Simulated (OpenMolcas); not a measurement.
**Si: a chain of runs**

Aim: a series of 9 runs (ROHF/6-31G*, CASSCF(4,4)/6-31G*, CASPT2(4,4)/6-31G*, CASPT2[IPEA 0](4,4)/6-31G*, SC-NEVPT2(4,4)/6-31G*, PC-NEVPT2(4,4)/6-31G*, MC-PDFT[tPBE](4,4)/6-31G*, MC-PDFT[ftPBE](4,4)/6-31G*, and more) of Si. 

The calculation is run with OpenMolcas 26.06.

52 further runs of the same task are left out: 52 set aside as unsound or not needed.

## (1) The energy at ROHF/6-31G(d) (spherical functions) (run 1)

Input file step1.inp:

```
&GATEWAY
  BasLib=$CurrDir
  Coord
  1
  angstrom
  Si       0.000000       0.000000       0.000000
  Basis=6-31Gs
  Group=NoSym

&SEWARD

&SCF
  UHF
  Spin=3
  PrOrbitals=1 2

&RASSCF
  FileOrb=$Project.UnaOrb
  Spin=3
  Nactel=2 0 0
  Inactive=6
  Ras2=2
  OutOrbitals=Canonical
  OrbListing=NoCore
```

The basis set 6-31G* is read from a file made from the Basis Set Exchange's data (not shown).

On the command line:

```sh
$ export MOLCAS_MEM=1860
$ pymolcas step1.inp > step1.log
```

The log of the run:

```text
--- Start Module: gateway ---
[...]
--- Stop Module: gateway /rc=_RC_ALL_IS_WELL_ ---
[...]
      Basis functions           18
[...]
--- Start Module: scf ---
[...]
       Convergence after  20 Iterations
[...]
::    Total SCF energy                               -288.8310126158
[...]
      Total spin, S                                     1.0019866086
[...]
--- Stop Module: scf /rc=_RC_ALL_IS_WELL_ ---
[...]
--- Start Module: rasscf ---
[...]
      Number of active orbitals                  2
[...]
      Spin quantum number                      1.0
[...]
      Active orbitals                            2
[...]
      Number of CSFs                             1
[...]
      Number of root(s) required                 1
[...]
      Convergence after  7 iterations
[...]
      printout of CI-coefficients larger than  0.05 for root  1
      energy=    -288.828430
      conf/sym  11     Coeff  Weight
             1  uu   1.00000 1.00000
      Natural orbitals and occupation numbers for root  1
      sym 1:   1.000000   1.000000
      ************************************************************************************************************************
      *                                                    Final results                                                     *
[...]
::    RASSCF root number  1 Total energy:   -288.82842964
[...]
      Total electronic charge=   14.000000
      Total            charge=   -0.000000
[...]
      Dipole Moment (debye):
      Origin of the operator (angstrom)=    0.0000    0.0000    0.0000
                   X= -9.7516E-16               Y= -2.9288E-16               Z=  2.7603E-16           Total=  1.0549E-15
      Quadrupole Moment (debye*angstrom):
[...]
--- Stop Module: rasscf /rc=_RC_ALL_IS_WELL_ ---
[...]
```

It took 4.8 s on 1 thread of AMD EPYC 7R43 (Zen 3), shared host; peak memory 0.37 GiB.

## (2) The Si atom: the energy at CASSCF(4,4)/6-31G(d) (spherical functions) (run 2)

Input file step2.input:

```
&GATEWAY
BASLIB
$CurrDir
COORD
1
angstrom
Si       0.000000       0.000000       0.000000
BASIS
6-31Gs
GROUP
NoSym
&SEWARD
&RASSCF
FILEORB
$CurrDir/step1.RasOrb
SPIN
3
NACTEL
4 0 0
INACTIVE
5
RAS2
4
ORBLISTING
NoCore
ORBAPPEAR
Compact
```

The basis set 6-31G* is read from a file made from the Basis Set Exchange's data (not shown).

Run the same way, it converges to -288.84178 Eh (log not shown).

Runs 3 to 8 aren't shown in full; the table further down has their settings and results.

## (3) The Si atom: a single-point energy at MRCI(4,4)/6-31G(d) (spherical functions) (run 9)

Input file step9.input:

```
* Si MRCI

&GATEWAY
  BASLIB=$CurrDir
  COORD
  1
  angstrom
  Si       0.000000       0.000000       0.000000
  BASIS=6-31Gs
  GROUP=NoSym

&SEWARD

&RASSCF
  FILEORB=$CurrDir/step2.RasOrb
  SPIN=3
  NACTEL=4 0 0
  INACTIVE=5
  RAS2=4
  ORBLISTING=NoCore
  ORBAPPEAR=Compact

&MOTRA
  LUMORB
  FROZEN=5

&GUGA
  ELECTRONS=4
  SPIN=3
  INACTIVE=0
  ACTIVE=4
  CIALL=1

&MRCI
  SDCI
```

The basis set 6-31G* is read from a file made from the Basis Set Exchange's data (not shown).

On the command line:

```sh
$ export MOLCAS_MEM=1860
$ pymolcas step9.input > step9.log
```

The log of the run:

```text
--- Start Module: gateway ---
[...]
--- Stop Module: gateway /rc=_RC_ALL_IS_WELL_ ---
[...]
      Basis functions           18
[...]
      Number of active orbitals                  4
[...]
      Spin quantum number                      1.0
[...]
      Active orbitals                            4
[...]
      Number of CSFs                            15
[...]
      Number of root(s) required                 1
[...]
      Convergence after  4 iterations
[...]
      printout of CI-coefficients larger than  0.05 for root  1
      energy=    -288.841782
      conf/sym  1111     Coeff  Weight
             1  2uu0  -0.98991 0.97993
            15  0uu2   0.14169 0.02007
      Natural orbitals and occupation numbers for root  1
      sym 1:   1.959851   1.000000   1.000000   0.040149
      ************************************************************************************************************************
      *                                                    Final results                                                     *
[...]
::    RASSCF root number  1 Total energy:   -288.84178243
[...]
      Dipole Moment (debye):
      Origin of the operator (angstrom)=    0.0000    0.0000    0.0000
                   X= -1.0025E-15               Y= -2.9652E-16               Z=  2.8822E-16           Total=  1.0845E-15
      Quadrupole Moment (debye*angstrom):
[...]
      *** WARNING: Default frozen orbitals is overwritten by user input.
      *** Default values:   2
[...]
--- Start Module: guga ---
[...]
--- Stop Module: guga /rc=_RC_ALL_IS_WELL_ ---
--- Start Module: mrci ---
[...]
       (But an ACPF correction will be computed)
       USE THE DEFAULT ACPF G-VALUE GFAC=  0.50000000000000000
[...]
                      CI ENERGY:  -288.88766997
[...]
                ACPF CORRECTION:    -0.00083747
[...]
      Total electronic charge=   14.000000
      Total            charge=    0.000000
[...]
     ACPF CORRECTION:     -0.00083747
[...]
  CI State   1     Total energy:   -288.88766997     QDav:     -0.00170609     QACPF:     -0.00083747
[...]
--- Stop Module: mrci /rc=_RC_ALL_IS_WELL_ ---
[...]
```

It took 3.3 s on 1 thread of AMD EPYC 7R43 (Zen 3), shared host; peak memory 0.37 GiB.

## (4) Overview of the runs

| run | level | active rule | inactive | energy (Eh) | dipole moment (D) of the reference | wall time |
| --- | --- | --- | --- | --- | --- | --- |
| 1 | ROHF/6-31G* (spherical functions) | – | – | -288.828430 | 0.00 | 4.8 s |
| 2 | CASSCF(4,4)/6-31G* (spherical functions) | full valence | 5 | -288.841782 | 0.00 | 3 s |
| 3 | CASPT2(4,4)/6-31G* (spherical functions) | full valence | 5 | -288.874539 | 0.00 | 3 s |
| 4 | CASPT2[IPEA 0](4,4)/6-31G* (spherical functions) | full valence | 5 | -288.879864 | 0.00 | 3 s |
| 5 | SC-NEVPT2(4,4)/6-31G* (spherical functions) | full valence | 5 | -288.876253 | 0.00 | 3.3 s |
| 6 | PC-NEVPT2(4,4)/6-31G* (spherical functions) | full valence | 5 | -288.876340 | 0.00 | 3.3 s |
| 7 | MC-PDFT[tPBE](4,4)/6-31G* (spherical functions) | full valence | 5 | -289.194873 | 0.00 | 3.3 s |
| 8 | MC-PDFT[ftPBE](4,4)/6-31G* (spherical functions) | full valence | 5 | -289.260102 | 0.00 | 3.9 s |
| 9 | MRCI(4,4)/6-31G* (spherical functions) | full valence | 5 | -288.887670 | 0.00 | 3.3 s |

## (5) Outcome

| quantity | value |
| --- | --- |
| Si atom, run 9: total energy | -288.88767 Eh |
| Si atom, run 9: dipole moment (CASSCF density) | 0.00 D |

Below the ROHF energy at the same shape and in the same basis (6-31G*): CASSCF(4,4) -13.4 mEh; CASPT2(4,4) -46.1 mEh; CASPT2[IPEA 0](4,4) -51.4 mEh; SC-NEVPT2(4,4) -47.8 mEh; PC-NEVPT2(4,4) -47.9 mEh; MRCI(4,4) -59.2 mEh. Active-space methods hold only the correlation inside their space unless a perturbation or CI step follows. All runs together took 31 s, the longest 4.8 s.
